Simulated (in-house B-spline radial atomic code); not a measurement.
# Po⁶⁸⁺: excited configurations in jj coupling

Wanted: excitation energies of Po⁶⁸⁺ as differences of total energies (ΔSCF).

The numbers are computed with in-house B-spline radial atomic code version 1 (Dirac-Hartree-Fock, average of configuration, Fermi nucleus, basis-set limit), except any that are marked as measured or tabulated.

### 1 The atom as given

- element: polonium (Z = 84)
- charge: +68
- electrons: 16
- configuration: 1s2 2s2 2p6 3s2 3p-2 3p+2
- Hamiltonian: Dirac-Coulomb
- nucleus: Fermi, rms radius 5.563 fm

In configurations, a minus sign after the shell means j = l − 1/2 and a plus sign j = l + 1/2; the count of electrons follows.

The run's settings:

```ini
Z = 84
electrons = 16.0
configuration = 1s2 2s2 2p6 3s2 3p-2 3p+2
hamiltonian = dirac
method = hf
spin_polarised = False
nucleus = fermi
rms_radius = 5.5628
mass_number = 209
atomic_mass = 208.982430361
speed_of_light = 137.035999084
```

This reference run was done before. Its total energy is -16707.299082 hartree, and its levels are (the highest eight at most):

| orbital | occupation | energy (eV) | <r> (bohr) |
| --- | --- | --- | --- |
| 1s1/2 | 2 | -99542.8 | 0.01553 |
| 2s1/2 | 2 | -22648.3 | 0.06395 |
| 2p1/2 | 2 | -22018.3 | 0.05235 |
| 2p3/2 | 4 | -19496.8 | 0.06123 |
| 3s1/2 | 2 | -9005.04 | 0.1570 |
| 3p1/2 | 2 | -8768.31 | 0.1470 |
| 3p3/2 | 2 | -8106.70 | 0.1603 |

### 2 Configuration 1s2 2s2 2p-2 2p+3 3s2 3p-2 3p+2 3d-1

Changes to the settings of step 1:

```diff
@@ -2,3 +2,3 @@
 electrons = 16.0
-configuration = 1s2 2s2 2p6 3s2 3p-2 3p+2
+configuration = 1s2 2s2 2p-2 2p+3 3s2 3p-2 3p+2 3d-1
 hamiltonian = dirac
```

From the run's result record (rounded, not every field):

```text
{
  "status": "converged",
  "iterations": 7,
  "energy [hartree]": {"total": -16280.8196521, "kinetic": 19960.3184397, "nuclear": -37510.8803747, "coulomb": 1441.97151894, "exact_exchange": -172.229236035},
  "breit [hartree]": {"gaunt": 23.35686, "retardation": -2.092719, "frequency_dependence": -0.4230152},
  "qed [hartree]": {"self_energy": 22.74694, "uehling": -5.060655, "wichmann_kroll": 0.2404901},
  "total_with_corrections [hartree]": -16242.0212321,
  "orbitals [hartree, bohr; first row names the columns]": [
    ["name", "occ", "eps", "<r>"],
    ["1s1/2", 2.0, -3668.38, 0.015526],
    ["2s1/2", 2.0, -836.93512, 0.063773],
    ["2p1/2", 2.0, -815.98011, 0.052151],
    ["2p3/2", 3.0, -722.37178, 0.060875],
    ["3s1/2", 2.0, -332.33396, 0.15641],
    ["3p1/2", 2.0, -324.27702, 0.14627],
    ["3p3/2", 2.0, -299.186, 0.15975],
    ["3d3/2", 1.0, -289.77761, 0.13574]
  ],
  "sum_r [bohr^k]": {"-1": 446.6291, "1": 1.506137, "2": 0.2170417},
  "energy_minus_base [hartree]": 426.479429,
  "energy_minus_base_with_corrections [hartree]": 425.237212
}
```

Run time: 0.2 s. Hardware: 1 thread, shared host.

energy_minus_base is the energy less that of the reference run.

### 3 Configuration 1s2 2s2 2p-2 2p+3 3s2 3p-1 3p+3 4s1

Changes to the settings of step 2:

```diff
@@ -2,3 +2,3 @@
 electrons = 16.0
-configuration = 1s2 2s2 2p-2 2p+3 3s2 3p-2 3p+2 3d-1
+configuration = 1s2 2s2 2p-2 2p+3 3s2 3p-1 3p+3 4s1
 hamiltonian = dirac
```

Results of the run:

```text
{
  "status": "converged",
  "iterations": 14,
  "energy [hartree]": {"total": -16142.7399741, "kinetic": 19779.9808557, "nuclear": -37138.6102343, "coulomb": 1383.1981112, "exact_exchange": -167.308706729},
  "breit [hartree]": {"gaunt": 22.93449, "retardation": -2.065847, "frequency_dependence": -0.4593264},
  "qed [hartree]": {"self_energy": 22.88086, "uehling": -5.084024, "wichmann_kroll": 0.2414581},
  "total_with_corrections [hartree]": -16104.261399,
  "orbitals [hartree, bohr; first row names the columns]": [
    ["name", "occ", "eps", "<r>"],
    ["1s1/2", 2.0, -3673.1856, 0.015526],
    ["2s1/2", 2.0, -841.23576, 0.063712],
    ["2p1/2", 2.0, -819.7662, 0.052157],
    ["2p3/2", 3.0, -686.27319, 0.057347],
    ["3s1/2", 2.0, -334.80975, 0.15586],
    ["3p1/2", 1.0, -326.83436, 0.14565],
    ["3p3/2", 3.0, -342.39294, 0.16243],
    ["4s1/2", 1.0, -176.02318, 0.29383]
  ],
  "sum_r [bohr^k]": {"-1": 442.1977, "1": 1.673303, "2": 0.2962785},
  "energy_minus_base [hartree]": 564.559107,
  "energy_minus_base_with_corrections [hartree]": 562.997045
}
```

Run time: 0.33 s. Hardware: 1 thread, shared host.

### 4 1s2 2s2 2p6 3s1 3p-2 3p+2 4d+1

Changes to the settings of step 3:

```diff
@@ -2,3 +2,3 @@
 electrons = 16.0
-configuration = 1s2 2s2 2p-2 2p+3 3s2 3p-1 3p+3 4s1
+configuration = 1s2 2s2 2p6 3s1 3p-2 3p+2 4d+1
 hamiltonian = dirac
```

Results of the run:

```text
{
  "status": "converged",
  "iterations": 7,
  "energy [hartree]": {"total": -16531.9634829, "kinetic": 20135.5488322, "nuclear": -37969.9125772, "coulomb": 1483.75099343, "exact_exchange": -181.35073133},
  "breit [hartree]": {"gaunt": 24.43775, "retardation": -2.264495, "frequency_dependence": -0.5582019},
  "qed [hartree]": {"self_energy": 22.51937, "uehling": -4.973761, "wichmann_kroll": 0.23661},
  "total_with_corrections [hartree]": -16492.5358758,
  "orbitals [hartree, bohr; first row names the columns]": [
    ["name", "occ", "eps", "<r>"],
    ["1s1/2", 2.0, -3661.9713, 0.015533],
    ["2s1/2", 2.0, -834.88888, 0.063967],
    ["2p1/2", 2.0, -812.1121, 0.052313],
    ["2p3/2", 4.0, -719.35397, 0.061193],
    ["3s1/2", 1.0, -332.86823, 0.15657],
    ["3p1/2", 2.0, -323.67066, 0.14665],
    ["3p3/2", 2.0, -299.21283, 0.15991],
    ["4d5/2", 1.0, -155.56758, 0.28863]
  ],
  "sum_r [bohr^k]": {"-1": 452.0924, "1": 1.566708, "2": 0.2684382},
  "energy_minus_base [hartree]": 175.335599,
  "energy_minus_base_with_corrections [hartree]": 174.722568
}
```

Run time: 0.22 s. Hardware: 1 thread, shared host.

### 5 Run with 1s2 2s2 2p6 3s1 3p+4 5p+1

Changes to the settings of step 4:

```diff
@@ -2,3 +2,3 @@
 electrons = 16.0
-configuration = 1s2 2s2 2p6 3s1 3p-2 3p+2 4d+1
+configuration = 1s2 2s2 2p6 3s1 3p+4 5p+1
 hamiltonian = dirac
```

Results of the run:

```text
{
  "status": "converged",
  "iterations": 7,
  "energy [hartree]": {"total": -16429.306938, "kinetic": 19906.6363429, "nuclear": -37600.8831321, "coulomb": 1448.67130535, "exact_exchange": -183.731454065},
  "breit [hartree]": {"gaunt": 23.99976, "retardation": -2.265357, "frequency_dependence": -0.6483205},
  "qed [hartree]": {"self_energy": 22.54571, "uehling": -4.952888, "wichmann_kroll": 0.2354737},
  "total_with_corrections [hartree]": -16390.3617877,
  "orbitals [hartree, bohr; first row names the columns]": [
    ["name", "occ", "eps", "<r>"],
    ["1s1/2", 2.0, -3665.7132, 0.015531],
    ["2s1/2", 2.0, -837.58159, 0.063925],
    ["2p1/2", 2.0, -814.13956, 0.052367],
    ["2p3/2", 4.0, -722.36486, 0.061082],
    ["3s1/2", 1.0, -334.67545, 0.15637],
    ["3p3/2", 4.0, -300.80588, 0.15962],
    ["5p3/2", 1.0, -102.14008, 0.492]
  ],
  "sum_r [bohr^k]": {"-1": 447.699, "1": 1.794818, "2": 0.4542791},
  "energy_minus_base [hartree]": 277.992144,
  "energy_minus_base_with_corrections [hartree]": 276.896656
}
```

Run time: 0.17 s. Hardware: 1 thread, shared host.

### 6 1s2 2s2 2p-2 2p+3 3s2 3p+4 7d-1

Changes to the settings of step 5:

```diff
@@ -2,3 +2,3 @@
 electrons = 16.0
-configuration = 1s2 2s2 2p6 3s1 3p+4 5p+1
+configuration = 1s2 2s2 2p-2 2p+3 3s2 3p+4 7d-1
 hamiltonian = dirac
```

Results of the run:

```text
{
  "status": "converged",
  "iterations": 7,
  "energy [hartree]": {"total": -15991.3990074, "kinetic": 19531.0538179, "nuclear": -36692.7143865, "coulomb": 1341.74631349, "exact_exchange": -171.484752322},
  "breit [hartree]": {"gaunt": 22.59274, "retardation": -2.045516, "frequency_dependence": -0.5098185},
  "qed [hartree]": {"self_energy": 22.78204, "uehling": -5.041865, "wichmann_kroll": 0.239443},
  "total_with_corrections [hartree]": -15953.3510912,
  "orbitals [hartree, bohr; first row names the columns]": [
    ["name", "occ", "eps", "<r>"],
    ["1s1/2", 2.0, -3677.467, 0.015524],
    ["2s1/2", 2.0, -844.47407, 0.063687],
    ["2p1/2", 2.0, -822.80707, 0.052148],
    ["2p3/2", 3.0, -730.32836, 0.06105],
    ["3s1/2", 2.0, -337.26588, 0.15572],
    ["3p3/2", 4.0, -303.91679, 0.15855],
    ["7d3/2", 1.0, -50.45722, 0.9812]
  ],
  "sum_r [bohr^k]": {"-1": 436.8888, "1": 2.372685, "2": 1.286252},
  "energy_minus_base [hartree]": 715.900074,
  "energy_minus_base_with_corrections [hartree]": 713.907353
}
```

Wall time 0.22 s (1 thread, shared host).

### 7 Run with 1s2 2s2 2p6 3s2 3p-1 3p+3

Changes to the settings of step 6:

```diff
@@ -2,3 +2,3 @@
 electrons = 16.0
-configuration = 1s2 2s2 2p-2 2p+3 3s2 3p+4 7d-1
+configuration = 1s2 2s2 2p6 3s2 3p-1 3p+3
 hamiltonian = dirac
```

Results of the run:

```text
{
  "status": "converged",
  "iterations": 7,
  "energy [hartree]": {"total": -16683.1309533, "kinetic": 20302.6238892, "nuclear": -38318.129326, "coulomb": 1520.6084073, "exact_exchange": -188.233923768},
  "breit [hartree]": {"gaunt": 24.53334, "retardation": -2.293105, "frequency_dependence": -0.5935496},
  "qed [hartree]": {"self_energy": 22.90287, "uehling": -5.044122, "wichmann_kroll": 0.2397189},
  "total_with_corrections [hartree]": -16643.3546587,
  "orbitals [hartree, bohr; first row names the columns]": [
    ["name", "occ", "eps", "<r>"],
    ["1s1/2", 2.0, -3659.1974, 0.015532],
    ["2s1/2", 2.0, -832.83511, 0.063933],
    ["2p1/2", 2.0, -809.33883, 0.052399],
    ["2p3/2", 4.0, -717.18328, 0.061211],
    ["3s1/2", 2.0, -331.16889, 0.15693],
    ["3p1/2", 1.0, -322.78359, 0.14688],
    ["3p3/2", 3.0, -298.05308, 0.1602]
  ],
  "sum_r [bohr^k]": {"-1": 456.239, "1": 1.449929, "2": 0.2062866},
  "energy_minus_base [hartree]": 24.1681283,
  "energy_minus_base_with_corrections [hartree]": 23.9037855
}
```

It took 0.15 s on 1 thread, shared host.

### 8 1s2 2s2 2p6 3s2 3p+4

Changes to the settings of step 7:

```diff
@@ -2,3 +2,3 @@
 electrons = 16.0
-configuration = 1s2 2s2 2p6 3s2 3p-1 3p+3
+configuration = 1s2 2s2 2p6 3s2 3p+4
 hamiltonian = dirac
```

Results of the run:

```text
{
  "status": "converged",
  "iterations": 7,
  "energy [hartree]": {"total": -16658.5473178, "kinetic": 20214.3158646, "nuclear": -38197.9895986, "coulomb": 1518.5170204, "exact_exchange": -193.390604199},
  "breit [hartree]": {"gaunt": 24.33048, "retardation": -2.295268, "frequency_dependence": -0.6353355},
  "qed [hartree]": {"self_energy": 22.91176, "uehling": -5.033585, "wichmann_kroll": 0.2391434},
  "total_with_corrections [hartree]": -16618.9987763,
  "orbitals [hartree, bohr; first row names the columns]": [
    ["name", "occ", "eps", "<r>"],
    ["1s1/2", 2.0, -3660.2723, 0.015531],
    ["2s1/2", 2.0, -833.36592, 0.063915],
    ["2p1/2", 2.0, -809.52296, 0.052405],
    ["2p3/2", 4.0, -717.8784, 0.061136],
    ["3s1/2", 2.0, -331.40998, 0.15689],
    ["3p3/2", 4.0, -298.19126, 0.16018]
  ],
  "sum_r [bohr^k]": {"-1": 454.8086, "1": 1.462768, "2": 0.2107036},
  "energy_minus_base [hartree]": 48.7517638,
  "energy_minus_base_with_corrections [hartree]": 48.2596679
}
```

It took 0.13 s on 1 thread, shared host.

### 9 The excitation energies

| net move | configuration | energy above the reference (eV) | with Breit, QED, recoil (eV) | largest <r> (bohr) |
| --- | --- | --- | --- | --- |
| 3p1/2 → 3p3/2 | 1s2 2s2 2p6 3s2 3p-1 3p+3 | 657.65 | 650.46 | 0.160 |
| 2×3p1/2 → 2×3p3/2 | 1s2 2s2 2p6 3s2 3p+4 | 1326.60 | 1313.21 | 0.160 |
| 3s → 4d5/2 | 1s2 2s2 2p6 3s1 3p-2 3p+2 4d+1 | 4771.12 | 4754.44 | 0.289 |
| 2×3p1/2, 3s → 2×3p3/2, 5p3/2 | 1s2 2s2 2p6 3s1 3p+4 5p+1 | 7564.55 | 7534.74 | 0.492 |
| 2p3/2 → 3d3/2 | 1s2 2s2 2p-2 2p+3 3s2 3p-2 3p+2 3d-1 | 11605.1 | 11571.3 | 0.160 |
| 2p3/2, 3p1/2 → 3p3/2, 4s | 1s2 2s2 2p-2 2p+3 3s2 3p-1 3p+3 4s1 | 15362.4 | 15319.9 | 0.294 |
| 2p3/2, 2×3p1/2 → 2×3p3/2, 7d3/2 | 1s2 2s2 2p-2 2p+3 3s2 3p+4 7d-1 | 19480.6 | 19426.4 | 0.981 |

The energies run from 657.65 eV (3p1/2 → 3p3/2) to 19480.6 eV (2p3/2, 2×3p1/2 → 2×3p3/2, 7d3/2). 3 of them lie more than 2 % above the ionisation threshold that Koopmans' theorem gives (8106.70 eV), where such states can decay by emitting an electron. Two partly filled shells share a symmetry and can mix in the average, which may lower the energy, for: 2p3/2 → 3d3/2; 2p3/2, 3p1/2 → 3p3/2, 4s. These are averages over configurations, without correlation, not spectroscopic levels.
